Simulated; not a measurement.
**BePt: a single point and what it writes**

One self-consistent run on BePt (a borrowed structure type, volume estimated), nothing relaxed, to see its forces and stress, its levels, and how its atoms share the electrons.

Computed, not measured: unnamed code, DFT, r2SCAN, no spin polarisation, plane waves, PAW.

### 1 The cell

The structure is hexagonal, space group P6_3mc (No. 186). The conventional cell has a = 3.071 Å, b = 3.071 Å, c = 4.988 Å, α = 90.00°, β = 90.00°, γ = 120.00°. Be (site symmetry 3m) is surrounded by 4 Pt at 1.88 Å. Pt (site symmetry 3m) has 4 Be at 1.88 Å as nearest neighbours.

Structure file:

```cif
data_structure
_symmetry_space_group_name_H-M 'P 1'
_symmetry_Int_Tables_number 1
_cell_length_a 3.0714
_cell_length_b 3.0714
_cell_length_c 4.9877
_cell_angle_alpha 90.000
_cell_angle_beta 90.000
_cell_angle_gamma 120.000
_cell_volume 40.75
loop_
_atom_site_label
_atom_site_type_symbol
_atom_site_fract_x
_atom_site_fract_y
_atom_site_fract_z
_atom_site_occupancy
Be1 Be 0.33333 0.66667 0.00000 1
Be2 Be 0.66667 0.33333 0.50000 1
Pt1 Pt 0.33333 0.66667 0.37750 1
Pt2 Pt 0.66667 0.33333 0.87750 1
```

It is a restart: the density comes from an earlier run on this cell.

### 2 The calculation

input.yaml

```yaml
crystal:
  lattice:
    - [3.071391, 0.0, 0.0]
    - [-1.535696, 2.659904, 0.0]
    - [0.0, 0.0, 4.987689]
  atoms:
    - { symbol: Be, position: [0.33333, 0.66667, 0.0] }
    - { symbol: Be, position: [0.66666, 0.33333, 0.5] }
    - { symbol: Pt, position: [0.33333, 0.66667, 0.3775] }
    - { symbol: Pt, position: [0.66666, 0.33333, 0.8775] }
  symmetry: { tolerance: 0.0003 }
kpoints:
  mp_grid: { grid: [13, 13, 7], shift: [0, 0, 0] }
  band_path:
    path:
      - [0.0, 0.0, 0.0]
      - [0.5, 0.0, 0.0]
      - [0.33333333, 0.33333333, 0.0]
      - [0.0, 0.0, 0.0]
      - [0.0, 0.0, 0.5]
      - [0.5, 0.0, 0.5]
      - [0.33333333, 0.33333333, 0.5]
      - [0.0, 0.0, 0.5]
      - [0.5, 0.0, 0.5]
      - [0.5, 0.0, 0.0]
      - [0.33333333, 0.33333333, 0.5]
    npoints: 6
magnetization:
  spin_polarized: false
scf:
  occupations: { method: fermi_dirac }
  lower_state_search: "off"
  max_iter: 200
hamiltonian:
  pseudopotentials: { kind: paw }
  xc: r2scan
basis:
  ecutwfc: 500
  fft_grid_basis: typed
output:
  forces: true
  stress: true
  eigenvalues: true
  bader: true
  populations: true
  elf: true
  write_potential: true
  volumetric_format: npy
  dos:
    e_range: [-12, 8]
    de: 0.05
    projected: { site_lists: { Be: [Be], Pt: [Pt] } }
checkpoint:
  read: saved_state
```

Standard output, shortened:

```text
Warning: the atoms were moved onto the symmetric positions of the space group found under crystal.symmetry.tolerance 3.0e-4 (fractional; no operation is sought that the atoms, as they stand in a round, miss by more than twice it, and no atom is moved by as much as it), and the run uses [...]
Warning: RAYON_NUM_THREADS=1 ignored (pool sized by the plan → 1); use --threads N
[...]
Pseudopotentials: kind: paw
Pseudopotential: Be, paw, valence charge 2, recommended cutoff 500 eV (meta_gga), Be.paw
Pseudopotential: Pt, paw, valence charge 18, recommended cutoff 500 eV (meta_gga), Pt.paw
Functional definition: r2SCAN
[...]
Crystal: 4 atoms, lattice volume = 40.747 Å³
Basis set: ecut = 500 eV, 1039 PW (Γ), exchange–correlation on 96×96×160 points (64 copies of the dense FFT grid, shifted against one another)
Bands: 24, of which v1, the nominal top of the filled ones, is band 20 counted from 1 (19 counted from 0)
Symmetry: 12 space group operations
Space group: P63mc (ITA 186), of the structure as read, at distance tolerance 1.0e-3 Å
k-points: 84 of 1183 (time reversal used)
[...]
SCF iter   1: F=-25254.683861 eV  HF=-25254.680073 eV  |F-HF|=3.79e-3  |Δ(HF+E_count)|=         —  Δρ=2.14e-3  dr2=3.09e-4  dr2_τ=2.58e-3  ethr=1.23e-6  ⟨swp⟩=2.6  Hψ=14901  notcnv=0
[...]
SCF iter   6: F=-25254.684132 eV  HF=-25254.684132 eV  |F-HF|=1.76e-8  |Δ(HF+E_count)|=   2.69e-7  Δρ=4.66e-6  dr2=5.19e-9  dr2_τ=1.19e-9  ethr=2.50e-10  ⟨swp⟩=9.2  Hψ=14018  notcnv=0
[...]
NSCF: frozen V_eff on 61 k-points
SCF converged after 6 iterations
Free energy (F): -25254.684132 eV
[...]
E sigma→0 (E₀):  -25254.677909 eV
Entropy (-TS):   -0.012445 eV (-3.111 meV/atom)
Fermi energy:    20.520672 eV
[...]
--- Forces (eV/Å), atoms counted from 1 ---
  atom   1  Be    -0.00000000     0.00000000     0.10044791
  atom   2  Be     0.00000000     0.00000000     0.10044791
  atom   3  Pt    -0.00000000     0.00000000    -0.10047462
  atom   4  Pt     0.00000000     0.00000000    -0.10047462
[...]
--- Stress (GPa, compression-positive) ---
      115.964953      -0.000000       0.000000
       -0.000000     115.964953       0.000000
        0.000000       0.000000     111.267411
  P = ⅓ Tr σ = 114.3991 GPa (1143.991 kbar)
--- Band table (eV; the first three rows and the last of 84) ---
  k-point 0: bands = ["-80.4896", "-80.4820", "-34.4051", "-34.2679", "-34.2679", "-34.2338", "-34.2338", "-34.2210", "9.1492", "12.0261", "13.9881", "14.0276", "14.0276", "14.5528", "14.5528", "16.1068", "16.1068", "16.5952", "17.8656", "17.8656", "20.8335", "30.4714", "30.4714", "30.5079"]
[...]
--- Löwdin populations: 4 sites ---
  site symbol       q [e]
     0     Be      0.8676
     1     Be      0.8676
     2     Pt     18.7133
     3     Pt     18.7133
  spilling = 0.020952 (of n_electrons = 40.000000)
--- Bader charges: 4 sites ---
  site symbol  charge [e]  shift [e]
     0     Be      1.5608     0.0005
     1     Be      1.5608     0.0005
     2     Pt     -1.5608     0.0005
     3     Pt     -1.5608     0.0005
  estimated error of the sums over rays = 6.2e-4 e
```

It took 3 min on 1 thread, shared host; peak memory 0.63 GiB.

### 3 Forces and stress

The largest forces, with each atom's nearest neighbour:

| atom | force (eV/Å) | nearest | distance (Å) | direction |
| --- | --- | --- | --- | --- |
| Pt3 | 0.100 | Be2 | 1.88 | (others are as near) |
| Pt4 | 0.100 | Be1 | 1.88 | (others are as near) |
| Be2 | 0.100 | Pt3 | 1.88 | (others are as near) |
| Be1 | 0.100 | Pt4 | 1.88 | (others are as near) |

Diagonalising the stress gives 111.27, 115.96, 115.96 GPa, so P = 114.40 GPa (positive in compression).

### 4 Band structure

Levels near the Fermi level at the path's corners (eV):

| point | band 19 | band 20 | band 21 | band 22 | band 23 | band 24 |
| --- | --- | --- | --- | --- | --- | --- |
| Γ | -2.65 | -2.65 | 0.31 | 9.95 | 9.95 | 9.99 |
| M | -2.20 | -0.76 | 1.03 | 2.01 | 3.51 | 4.44 |
| K | -2.14 | -2.14 | -0.22 | 4.67 | 5.09 | 5.09 |
| Γ | -2.65 | -2.65 | 0.31 | 9.95 | 9.95 | 9.99 |
| A | -3.29 | -3.29 | 7.43 | 7.43 | 11.19 | 11.19 |
| L | -1.33 | -1.33 | 0.34 | 0.34 | 6.73 | 6.73 |
| H | 0.05 | 0.05 | 2.28 | 2.28 | 2.66 | 2.66 |
| A | -3.29 | -3.29 | 7.43 | 7.43 | 11.19 | 11.19 |
| L | -1.33 | -1.33 | 0.34 | 0.34 | 6.73 | 6.73 |
| M | -2.20 | -0.76 | 1.03 | 2.01 | 3.51 | 4.44 |
| H | 0.05 | 0.05 | 2.28 | 2.28 | 2.66 | 2.66 |

The same bands between the corners:

```
distance (1/Å)  band 21  band 22
          0.00     0.31     9.95
          0.39     0.43     7.63
          0.79     1.78     3.78
          1.18     1.03     2.01
          1.41     1.06     1.70
          1.64    -0.05     3.15
          1.86    -0.22     4.67
          2.32     1.89     2.23
          2.77     0.60     7.26
          3.23     0.31     9.95
          3.44     1.68    10.01
          3.65     4.38     9.79
          3.86     7.43     7.43
          4.25     6.72     6.72
          4.64     3.84     3.84
          5.04     0.34     0.34
          5.27     0.39     0.39
          5.49     1.02     1.02
          5.72     2.28     2.28
          6.17     3.11     3.11
          6.63     6.51     6.51
          7.08     7.43     7.43
          7.48     6.72     6.72
          7.87     3.84     3.84
          8.26     0.34     0.34
          8.47     0.49     0.75
          8.68     0.88     1.50
          8.89     1.03     2.01
          9.20     1.15     1.51
          9.51     0.98     2.10
          9.82     2.28     2.28
```

### 5 Total and projected density of states

States per cell by energy window, from dos.tsv and pdos.tsv (tetrahedra; eV from the Fermi level):

| from | to | total | Be s | Pt s | Pt d |
| --- | --- | --- | --- | --- | --- |
| -8.0 | -7.0 | 2.05 | 0.11 | 0.33 | 1.56 |
| -7.0 | -6.0 | 4.83 | 0.25 | 0.11 | 4.31 |
| -6.0 | -5.0 | 4.37 | 0.22 | 0.12 | 3.82 |
| -5.0 | -4.0 | 2.88 | 0.17 | 0.08 | 2.50 |
| -4.0 | -3.0 | 2.90 | 0.07 | 0.06 | 2.67 |
| -3.0 | -2.0 | 2.60 | 0.07 | 0.09 | 2.40 |
| -2.0 | -1.0 | 1.20 | 0.14 | 0.36 | 0.63 |
| -1.0 | 0.0 | 1.00 | 0.10 | 0.50 | 0.32 |
| 0.0 | 1.0 | 0.65 | 0.14 | 0.16 | 0.12 |
| 1.0 | 2.0 | 1.01 | 0.26 | 0.20 | 0.15 |
| 2.0 | 3.0 | 0.79 | 0.19 | 0.16 | 0.08 |

### 6 Atomic charges

Gathered by element (positive charge: electrons given up): Löwdin charges also hold the electrons that the projection spills.

| element | atoms | Bader charge (e) | Bader volume (Å³) | Löwdin charge (e) |
| --- | --- | --- | --- | --- |
| Be | 2 | +1.56 | 1.4 | +1.13 |
| Pt | 2 | -1.56 | 19.0 | -0.71 |

Löwdin charges rest on a small set of atomic orbitals that misses 2.1 % of the electrons, so they need not add up to the cell's charge and can differ from Bader's even in sign.

### 7 Real-space fields

Maps in the plane spanned by b and c at height 0.333 along a (axes of the input's cell), one cell: b runs left to right (9 points from zero), c bottom to top (15 points), 90° apart. These are the smooth PAW fields, not the true ones near the nuclei.

Valence density. Ten steps from '0' (0.08 e/Å³) to '9' (11.90 e/Å³), finer at the low end (step k begins (100^(k/10) - 1)/99 of the way up):
```
444432123
455432223
344322122
222211111
122111111
211222322
222245654
322368986
422479997
322379997
311357875
211235553
111123332
222222222
333331013
```

ELF. Values, 15 rows by 9 columns:
```
0.41 0.38 0.38 0.41 0.51 0.14 0.01 0.14 0.51
0.35 0.38 0.38 0.35 0.44 0.36 0.20 0.36 0.44
0.28 0.30 0.30 0.28 0.32 0.33 0.30 0.33 0.32
0.25 0.25 0.25 0.25 0.24 0.21 0.19 0.21 0.24
0.27 0.31 0.31 0.27 0.21 0.16 0.14 0.16 0.21
0.32 0.31 0.31 0.32 0.27 0.21 0.19 0.21 0.27
0.41 0.35 0.35 0.41 0.36 0.43 0.49 0.43 0.36
0.43 0.41 0.41 0.43 0.48 0.63 0.69 0.63 0.48
0.39 0.39 0.39 0.39 0.55 0.66 0.69 0.66 0.55
0.31 0.30 0.30 0.31 0.54 0.68 0.68 0.68 0.54
0.25 0.21 0.21 0.25 0.41 0.57 0.58 0.57 0.41
0.26 0.16 0.16 0.26 0.35 0.46 0.50 0.46 0.35
0.29 0.19 0.19 0.29 0.42 0.53 0.57 0.53 0.42
0.37 0.28 0.28 0.37 0.34 0.10 0.04 0.10 0.34
0.43 0.34 0.34 0.43 0.42 0.02 0.00 0.02 0.42
```

Atoms within 0.2 Å of the plane, in fractions of b and c: Be at (0.67, 0.00), Pt at (0.67, 0.38).

Along short contacts, where the density is least:

| contact | length (Å) | minimum at (fraction) | density (e/Å³) | ELF |
| --- | --- | --- | --- | --- |
| Be1–Pt4 | 1.876 | none clear | – | – |

```
fraction  Be1–Pt4
     0.2    0.328
     0.3    0.559
     0.4     0.85
     0.5     1.42
     0.6        3
     0.7     5.81
     0.8     9.02
```

(Smooth valence density in e/Å³ at fractions of each contact.)

### 8 Results

| quantity | value |
| --- | --- |
| largest force | 0.100 eV/Å on Pt |
| pressure | 114.4 GPa |
| formation energy (elements from separate runs) | 1.40 eV/atom |
| character | metal |
| density of states, mean within 0.25 eV of the Fermi level | 0.17 per eV per cell |
| Bader charges | Be +1.56, Pt -1.56 e |

Bands barely cross the Fermi level: a semimetal or poor metal at this level, where functional and spin-orbit coupling decide; within 0.25 eV of the Fermi level the density of states averages 0.17 per eV per cell. The pressure of 114.4 GPa says the cell is too small, and unequal principal stresses would change its shape. Be loses most charge (+1.56 e on average) and Pt gains most (-1.56 e).

Caveats: atoms or cell far from equilibrium.
